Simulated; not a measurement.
**Monolayer SnCF2 (chair type, a generated structure): relaxation and tunnelling images**

Aim: relax monolayer SnCF2 (chair type, a generated structure), then simulate its STM images at several biases.

Method: DFT PBE+D3(BJ), scalar-relativistic, plane waves, PAW.

## (1) The structure to begin with

Symmetry: P3m1, No. 156, trigonal system. Conventional cell: a = 3.511 Å, b = 3.511 Å, c = 22.007 Å, α = 90.00°, β = 90.00°, γ = 120.00°. Around Sn (site symmetry 3m) lie 1 F at 1.96 Å and 3 C at 2.15 Å. Around F (site symmetry 3m) lie 1 C at 1.33 Å. F (site symmetry 3m) has 1 Sn at 1.96 Å as nearest neighbours.

As a file:

```cif
data_structure
_symmetry_space_group_name_H-M 'P3m1'
_symmetry_Int_Tables_number 156
_cell_length_a 3.5109
_cell_length_b 3.5109
_cell_length_c 22.0067
_cell_angle_alpha 90.000
_cell_angle_beta 90.000
_cell_angle_gamma 120.000
_cell_volume 234.93
loop_
_atom_site_label
_atom_site_type_symbol
_atom_site_symmetry_multiplicity
_atom_site_Wyckoff_symbol
_atom_site_fract_x
_atom_site_fract_y
_atom_site_fract_z
_atom_site_occupancy
C1 C 1 b 0.33333 0.66667 0.53060 1
Sn1 Sn 1 c 0.66667 0.33333 0.49803 1
F1 F 1 b 0.33333 0.66667 0.59103 1
F2 F 1 c 0.66667 0.33333 0.40897 1
```

Free-standing sheet.

## (2) Relaxing the sheet and its cell in the plane

File input.yaml:

```yaml
crystal:
  lattice:
    - [3.51095, 0.0, 0.0]
    - [-1.755475, 3.04057189, 0.0]
    - [0.0, 0.0, 22.0066666542]
  atoms:
    - { symbol: C, position: [0.33333333, 0.66666667, 0.53059679] }
    - { symbol: Sn, position: [0.66666667, 0.33333333, 0.4980309] }
    - { symbol: F, position: [0.33333333, 0.66666667, 0.5910330201] }
    - { symbol: F, position: [0.66666667, 0.33333333, 0.4089669799] }
basis:
  ecutwfc: 600.0
  fft_grid_basis: typed
kpoints:
  mp_grid: { grid: [12, 12, 1] }
hamiltonian:
  xc: pbe
  dispersion: d3bj
  pseudopotentials: { kind: paw }
scf:
  occupations: { method: gaussian, width: 0.05 }
output:
  forces: true
  eigenvalues: true
  stress: true
efield:
  axis: 3
  dipole_correction: true
  ramp_width: 0.04
relax:
  adjacent_minimum: "off"
  f_tol: 0.02
  max_steps: 60
  cell: { fix: [c, alpha, beta], stress_tol: 0.05 }
```

On the command line:

```sh
$ dft run input.yaml --threads 1 --pin off --max-ram 2211MiB --backend cpu --events-out ev --progress --plain --runs-dir out
```

Log:

```text
Warning: RAYON_NUM_THREADS=1 ignored (pool sized by the plan → 1); use --threads N
Engine: dft, aarch64-unknown-linux-gnu
Pseudopotentials: kind: paw
Pseudopotential: C, paw, valence charge 4, recommended cutoff 420 eV (normal), C.paw
Pseudopotential: Sn, paw, valence charge 14, recommended cutoff 420 eV (normal), Sn.paw
Pseudopotential: F, paw, valence charge 7, recommended cutoff 420 eV (normal), F.paw
Functional definition: PBE
  parameter kappa = 0.804
  parameter beta = 0.06672455060314922
  exchange = pbe_x(kappa = kappa, mu = beta*pi^2/3)
  correlation = pbe_c(beta = beta)
Crystal: 4 atoms, lattice volume = 234.928 Å³
Basis set: ecut = 600 eV, 7713 PW (Γ), exchange–correlation on 60×60×360 points (8 copies of the dense FFT grid, shifted against one another)
Bands: 20, of which v1, the nominal top of the filled ones, is band 16 counted from 1 (15 counted from 0)
Symmetry: 6 space group operations
Space group: P3m1 (ITA 156), of the structure as read, at distance tolerance 6.2e-5 Å
k-points: 19 of 144 (time reversal used)
Non-local potential: C, projectors of the file, l = 0: 2, l = 1: 2, l = 2: 1
Non-local potential: Sn, projectors of the file, l = 0: 2, l = 1: 2, l = 2: 2, l = 3: 2
Non-local potential: F, projectors of the file, l = 0: 2, l = 1: 2, l = 2: 1
PAW form: soft (Blöchl's): semilocal exchange-correlation on the pseudo side does not see the compensation charge
PAW one-centre angular grid: C, 110 points (default); XC on 64 Gauss nodes
PAW one-centre angular grid: Sn, 590 points (default); XC on 64 Gauss nodes
PAW one-centre angular grid: F, 110 points (default); XC on 64 Gauss nodes
Initial density: superposition of atomic densities (neutral atoms: chi_scale 0, normalization atom), corrected by the library's trained network
Initial wavefunctions: pseudopotential atomic-orbital guess
Functional: x = pbe(κ = 0.804, μ = 0.2195149727645171), c = pbe(β = 0.06672455060314922)
SCF iter   1: F=—  HF=-7889.322380 eV  |F-HF|=—  |Δ(HF+E_count)|=         —  Δρ=6.66e-3  dr2=3.08e-1  ethr=1.77e-3  p=0.289 e·Å  D=2.23e-1 V/Å  ΔV_dip=-4.91 eV  dr2_dipole=6.63e-2  V_vac-E_F(+/−)=3.82/8.72 eV  ⟨swp⟩=8.5  Hψ=2476  notcnv=0
efield: sawtooth ramp at fractional position 0.9800 (placed from the atoms, in the widest stretch of the axis that holds none; the zero of the levels goes with the place), width 0.0400; the density the first Hamiltonian is built on has a dipole p = 0.289 e·Å; the dipole correction subtracts the counter field D = 2.23e-1 V/Å, which shifts the + side's vacuum level by -4.91 eV against the − side's; the planar-averaged density in the ramp window peaks in size at 1.7e-6 e/Å³
preconditioner: auto → none  [insulator: Δε(μ)=1.492 eV  Ē_g=16.592 eV  σ=0.050 eV  W_gap=1.00  n_scr=12 (ndim 8)  ℏωp=13.3 eV  f_vac=0.724  D(μ)=0.00/eV (n_scr^D=0)  ε∞_Penn≈1.6]
SCF iter   2: F=—  HF=-7889.423816 eV  |F-HF|=—  |Δ(HF+E_count)|=   1.01e-1  Δρ=1.39e-2  dr2=8.43e-1  ethr=9.61e-4  p=0.082 e·Å  D=6.32e-2 V/Å  ΔV_dip=-1.39 eV  dr2_dipole=1.19e-1  V_vac-E_F(+/−)=5.20/6.59 eV  ⟨swp⟩=4.5  Hψ=1010  notcnv=0  recentre
SCF iter   3: F=—  HF=-7889.251504 eV  |F-HF|=—  |Δ(HF+E_count)|=   1.72e-1  Δρ=1.36e-3  dr2=4.82e-3  ethr=9.61e-4  p=0.201 e·Å  D=1.55e-1 V/Å  ΔV_dip=-3.41 eV  dr2_dipole=1.06e-3  V_vac-E_F(+/−)=4.38/7.79 eV  ⟨swp⟩=4.7  Hψ=987  notcnv=0
SCF iter   4: F=—  HF=-7889.251105 eV  |F-HF|=—  |Δ(HF+E_count)|=   4.00e-4  Δρ=4.92e-4  dr2=3.47e-4  ethr=1.50e-5  p=0.183 e·Å  D=1.41e-1 V/Å  ΔV_dip=-3.09 eV  dr2_dipole=1.75e-6  V_vac-E_F(+/−)=4.51/7.61 eV  ⟨swp⟩=2.4  Hψ=741  notcnv=0
SCF iter   5: F=—  HF=-7889.251304 eV  |F-HF|=—  |Δ(HF+E_count)|=   2.00e-4  Δρ=2.17e-4  dr2=9.70e-5  ethr=1.09e-6  p=0.179 e·Å  D=1.38e-1 V/Å  ΔV_dip=-3.04 eV  dr2_dipole=8.26e-8  V_vac-E_F(+/−)=4.54/7.58 eV  ⟨swp⟩=2.0  Hψ=605  notcnv=0
SCF iter   6: F=—  HF=-7889.251230 eV  |F-HF|=—  |Δ(HF+E_count)|=   7.45e-5  Δρ=6.22e-5  dr2=5.39e-6  ethr=3.03e-7  p=0.179 e·Å  D=1.38e-1 V/Å  ΔV_dip=-3.03 eV  dr2_dipole=8.99e-10  V_vac-E_F(+/−)=4.54/7.57 eV  ⟨swp⟩=2.8  Hψ=709  notcnv=0
SCF iter   7: F=—  HF=-7889.251235 eV  |F-HF|=—  |Δ(HF+E_count)|=   5.29e-6  Δρ=1.81e-5  dr2=5.40e-7  ethr=1.68e-8  p=0.179 e·Å  D=1.38e-1 V/Å  ΔV_dip=-3.03 eV  dr2_dipole=4.31e-10  V_vac-E_F(+/−)=4.54/7.57 eV  ⟨swp⟩=2.0  Hψ=603  notcnv=0
iter 8 did not close the SCF: its close was put off until two iterations running show no level that it waits for move by more than its bar (scf_convergence_deferred on its scf_iter line)
SCF iter   8: F=-7889.251236 eV  HF=-7889.251236 eV  |F-HF|=6.47e-8  |Δ(HF+E_count)|=   7.12e-7  Δρ=5.48e-6  dr2=4.19e-8  ethr=3.13e-10  p=0.179 e·Å  D=1.38e-1 V/Å  ΔV_dip=-3.03 eV  dr2_dipole=5.04e-10  V_vac-E_F(+/−)=4.54/7.57 eV  ⟨swp⟩=12.3  Hψ=2143  notcnv=0
iter 9 did not close the SCF: its close was put off until two iterations running show no level that it waits for move by more than its bar (scf_convergence_deferred on its scf_iter line)
SCF iter   9: F=-7889.251236 eV  HF=-7889.251236 eV  |F-HF|=1.02e-8  |Δ(HF+E_count)|=   6.66e-8  Δρ=1.65e-6  dr2=4.41e-9  ethr=1.31e-10  p=0.179 e·Å  D=1.38e-1 V/Å  ΔV_dip=-3.03 eV  dr2_dipole=3.31e-11  V_vac-E_F(+/−)=4.54/7.57 eV  ⟨swp⟩=6.2  Hψ=1683  notcnv=0
iter 10 did not close the SCF: its close was put off until two iterations running show no level that it waits for move by more than its bar (scf_convergence_deferred on its scf_iter line)
SCF iter  10: F=-7889.251236 eV  HF=-7889.251236 eV  |F-HF|=3.35e-9  |Δ(HF+E_count)|=   9.12e-9  Δρ=4.13e-7  dr2=1.70e-10  ethr=1.38e-11  p=0.179 e·Å  D=1.38e-1 V/Å  ΔV_dip=-3.03 eV  dr2_dipole=1.37e-12  V_vac-E_F(+/−)=4.54/7.57 eV  ⟨swp⟩=3.1  Hψ=1355  notcnv=0
SCF iter  11: F=-7889.251236 eV  HF=-7889.251236 eV  |F-HF|=4.77e-10  |Δ(HF+E_count)|=   2.91e-9  Δρ=9.04e-8  dr2=1.57e-11  ethr=1.00e-12  p=0.179 e·Å  D=1.38e-1 V/Å  ΔV_dip=-3.03 eV  dr2_dipole=1.73e-12  V_vac-E_F(+/−)=4.54/7.57 eV  ⟨swp⟩=1.6  Hψ=1109  notcnv=0
SCF 1 converged in 11 iterations: F = -7889.251236 eV  dr2 = 1.57e-11
relax step   1: F+E_penalty+E_count = -7889.25123581 eV  Δ(F+E_penalty+E_count) = +0.000e0 eV  max|allowed force component| = 3.197e0 eV/Å  Δτ_max = 0.0000 Å  P = +2.312 GPa  Ω = 234.928 Å³  fix = [c, alpha, beta]  reactions: c +1.982 GPa  (11 SCF iters, dr2 threshold 1.00e-7 eV, accepted)
[... from here on, the SCF cycles and remarks between the steps are left out ...]
relax step   2: F+E_penalty+E_count = -7889.52293990 eV  Δ(F+E_penalty+E_count) = -2.717e-1 eV  max|allowed force component| = 1.416e0 eV/Å  Δτ_max = 0.0448 Å  P = +0.737 GPa  Ω = 254.606 Å³  energy of the carried Pulay correction = -8.284e-4 eV  fix = [c, alpha, beta]  reactions: c +1.234 GPa  (8 SCF iters, dr2 threshold 4.00e-7 eV, accepted)
relax step   3: F+E_penalty+E_count = -7889.55729229 eV  Δ(F+E_penalty+E_count) = -3.435e-2 eV  max|allowed force component| = 4.070e-1 eV/Å  Δτ_max = 0.0233 Å  P = +0.072 GPa  Ω = 259.394 Å³  energy of the carried Pulay correction = -1.020e-3 eV  fix = [c, alpha, beta]  reactions: c +0.146 GPa  (7 SCF iters, dr2 threshold 4.00e-7 eV, accepted)
relax step   4: F+E_penalty+E_count = -7889.55681057 eV  Δ(F+E_penalty+E_count) = +4.817e-4 eV  max|allowed force component| = 2.439e-1 eV/Å  Δτ_max = 0.0318 Å  P = +0.016 GPa  Ω = 262.977 Å³  energy of the carried Pulay correction = -1.161e-3 eV  fix = [c, alpha, beta]  (7 SCF iters, dr2 threshold 4.00e-7 eV, rejected (line search))
relax step   5: F+E_penalty+E_count = -7889.56136856 eV  Δ(F+E_penalty+E_count) = -4.076e-3 eV  max|allowed force component| = 3.886e-2 eV/Å  Δτ_max = 0.0157 Å  P = -0.003 GPa  Ω = 260.484 Å³  energy of the carried Pulay correction = -1.063e-3 eV  fix = [c, alpha, beta]  reactions: c -0.002 GPa  (10 SCF iters, accepted)
relax step   6: F+E_penalty+E_count = -7889.56139269 eV  Δ(F+E_penalty+E_count) = -2.412e-5 eV  max|allowed force component| = 2.377e-2 eV/Å  Δτ_max = 0.0018 Å  P = +0.001 GPa  Ω = 260.534 Å³  energy of the carried Pulay correction = -1.065e-3 eV  fix = [c, alpha, beta]  reactions: c +0.014 GPa  (6 SCF iters, dr2 threshold 9.44e-8 eV, accepted)
relax step   7: F+E_penalty+E_count = -7889.56140563 eV  Δ(F+E_penalty+E_count) = -1.294e-5 eV  max|allowed force component| = 8.037e-4 eV/Å  Δτ_max = 0.0006 Å  P = -0.002 GPa  Ω = 260.472 Å³  energy of the carried Pulay correction = -1.063e-3 eV  fix = [c, alpha, beta]  reactions: c -0.004 GPa  (5 SCF iters, dr2 threshold 3.53e-8 eV, accepted)
relax step   8: F+E_penalty+E_count = -7889.56229808 eV  Δ(F+E_penalty+E_count) = -8.925e-4 eV  max|allowed force component| = 9.623e-4 eV/Å  Δτ_max = 0.0000 Å  P = -0.002 GPa  Ω = 260.472 Å³  fix = [c, alpha, beta]  reactions: c -0.002 GPa  stress off target by 1.59e-3 GPa on what of the cell is left free  SCF on the basis re-selected at this cell (its energy is not comparable with the rows above)  (7 SCF iters)
basis re-selected at this cell: Δ(F+E_penalty+E_count) = -8.925e-4 eV, ΔP = -0.000 GPa vs the last step (what re-selecting the basis moved, of the pressure what is left beyond the Pulay correction that the steps carried, after the strain that the cell walked since its last selection, with what the two solves' SCF thresholds leave and, on support functions, any second-order correction that the steps lacked; it is no measure of the basis error at this ecutwfc). This SCF's stress stands 1.59e-3 GPa from its target on what of the cell is left free (relax.cell.stress_tol is 5.00e-2 GPa) and its largest allowed force component is 9.62e-4 eV/Å (relax.f_tol is 2.00e-2 eV/Å): within both
SCF converged after 7 iterations
Free energy (F): -7889.562298 eV
Harris-Foulkes:  -7889.562298 eV  (|F-HF|=3.24e-9)
Internal energy: -7889.562298 eV  (E = F + TS)
E sigma→0 (E₀):  -7889.562298 eV
Fermi energy:    -3.595118 eV
Dipole field:    D = 0.104387 V/Å  (p = 0.150261 e·Å, saw-weighted, corrected)
Work function:   Φ+ = 5.4580 eV   Φ− = 7.7552 eV
Levels:          The Fermi level and band energies are counted from a zero that moves with the ramp; work functions are not
--- Per-component energies (eV) ---
  E_band       = -527.823964
  E_kinetic    = 683.410714
  E_local      = -20057.298416  (includes V_loc(G=0)·N_el)
  E_nonlocal   = 142.504111
  E_hartree    = 9779.624456
  E_xc         = -586.144266
  E_vxc        = -355.136699  (∫ρ·V_xc dr)
  E_paw        = -4640.419322  (= ΣΔE_a)
  E_vpaw       = -500.321553  (= ΣTr[D̂ρ^β])
  E_aug_tail   = 0.000845  (compensation charges beyond the density's cutoff)
  E_efield     = 0.007843  (sawtooth field / dipole correction)
  E_vefield    = -0.231986  (∫n·V_field dr)
  E_ewald      = 6789.081585
  E_disp       = -0.329848  (pairwise vdW)
  E_smearing   = -0.000000  (= −TS)
  E_closure    = -0.000000  (closes the sum)
  Σ components = -7889.562298   (vs F -7889.562298, Δ=0.00e0)
--- Forces (eV/Å), atoms counted from 1 ---
  atom   1  C      0.00000000     0.00000000     0.00026599
  atom   2  Sn    -0.00000000    -0.00000000     0.00049139
  atom   3  F      0.00000000    -0.00000000    -0.00096189
  atom   4  F     -0.00000000    -0.00000000     0.00020602
  max |Σ_I F_I| component: 1.51e-6 eV/Å
--- Stress (GPa, compression-positive) ---
       -0.001594       0.000000      -0.000000
        0.000000      -0.001594       0.000000
       -0.000000       0.000000      -0.002151
  P = ⅓ Tr σ = -0.0018 GPa (-0.018 kbar)
--- Band table (eV; the first three rows and the last of 19) ---
  k-point 0: bands = ["-29.3203", "-26.9735", "-25.1782", "-25.1782", "-25.1071", "-25.1071", "-24.4668", "-16.1924", "-11.8809", "-9.7271", "-9.7271", "-8.2853", "-6.9306", "-6.9306", "-4.1756", "-4.1756", "-3.0161", "-1.9691", "1.5326", "2.1736"]
  k-point 1: bands = ["-29.3182", "-26.9719", "-25.1795", "-25.1738", "-25.1085", "-25.1064", "-24.4606", "-16.1334", "-11.8769", "-9.7802", "-9.7438", "-8.2980", "-6.9712", "-6.9415", "-4.7362", "-4.2746", "-2.5160", "-1.8589", "1.6135", "1.9136"]
  k-point 2: bands = ["-29.3125", "-26.9673", "-25.1832", "-25.1631", "-25.1125", "-25.1034", "-24.4434", "-15.9609", "-11.8699", "-9.9242", "-9.7899", "-8.3612", "-7.0802", "-6.9718", "-5.5954", "-4.5190", "-1.8523", "-1.5342", "1.3803", "2.0269"]
  k-point 18: bands = ["-29.2854", "-26.9454", "-25.1776", "-25.1545", "-25.1091", "-25.0906", "-24.3647", "-14.7621", "-11.8784", "-10.5309", "-10.3103", "-9.2861", "-7.6492", "-7.1004", "-7.0818", "-6.3269", "0.5398", "1.5470", "1.9151", "1.9921"]
--- Relaxed structure (7 steps of the walk, 6 accepted, 1 SCFs on fresh bases) ---
  F+E_penalty+E_count = -7889.56229808 eV   max|allowed force component| = 9.623e-4 eV/Å   (the final SCF, on the basis selected at the relaxed cell)
  cell:  # Å, volume = 260.4720 Å³
    - [3.69690325992305, -3.506741179068419e-33, -3.2284298633841387e-81]
    - [-1.848451629961525, 3.2016121384268668, 9.224777103104775e-81]
    - [-2.0235827863260355e-80, 5.508276428824003e-80, 22.0066666542]
  atoms:
    - { symbol: C, position: [0.33333333333333337, 0.6666666666666666, 0.5273218181321851] }
    - { symbol: Sn, position: [0.6666666666666664, 0.3333333333333333, 0.4984836642921298] }
    - { symbol: F, position: [0.33333333333333337, 0.6666666666666666, 0.5918245254554829] }
    - { symbol: F, position: [0.6666666666666664, 0.3333333333333333, 0.41099768212020227] }
```

It took 4.4 min on 1 thread of Arm Neoverse N1, shared host; peak memory 0.57 GiB.

The steps of the relaxation:

```
step  E - E(step 1) (eV/cell)  largest force component (eV/Å)
   1                   0.0000                          3.1965
   2                  -0.2717                          1.4155
   3                  -0.3061                          0.4070
   4                  -0.3056                          0.2439
   5                  -0.3101                          0.0389
   6                  -0.3102                          0.0238
   7                  -0.3102                          0.0008
   8                  -0.3111                          0.0010
```

Step 1 is the start. Step 8 repeats the geometry before it on a plane-wave basis chosen anew for that cell, so its energy need not be comparable with the rows above. Step 4 was tried and not accepted.


|  | before | after | change |
| --- | --- | --- | --- |
| a (Å) | 3.511 | 3.697 | +5.3 % |
| b (Å) | 3.511 | 3.697 | +5.3 % |
| γ (°) | 120.00 | 120.00 | -0.0 % |
| thickness between outer atoms (Å) | 4.007 | 3.979 | -0.7 % |

The cell repeats along c, and a dipole correction in the vacuum removes the field between the copies.

This gives gap on the mesh 1.16 eV; dipole along +c 0.150 e·Å per cell.

## (3) The cell for the images

Clean surface before relaxation. Layers, bottom to top:

| plane | atoms per cell | height over the lowest (Å) |
| --- | --- | --- |
| 1 | F | 0.00 |
| 2 | Sn | 1.93 |
| 3 | C | 2.56 |
| 4 | F | 3.98 |

(Continued in part 2 of 3.)
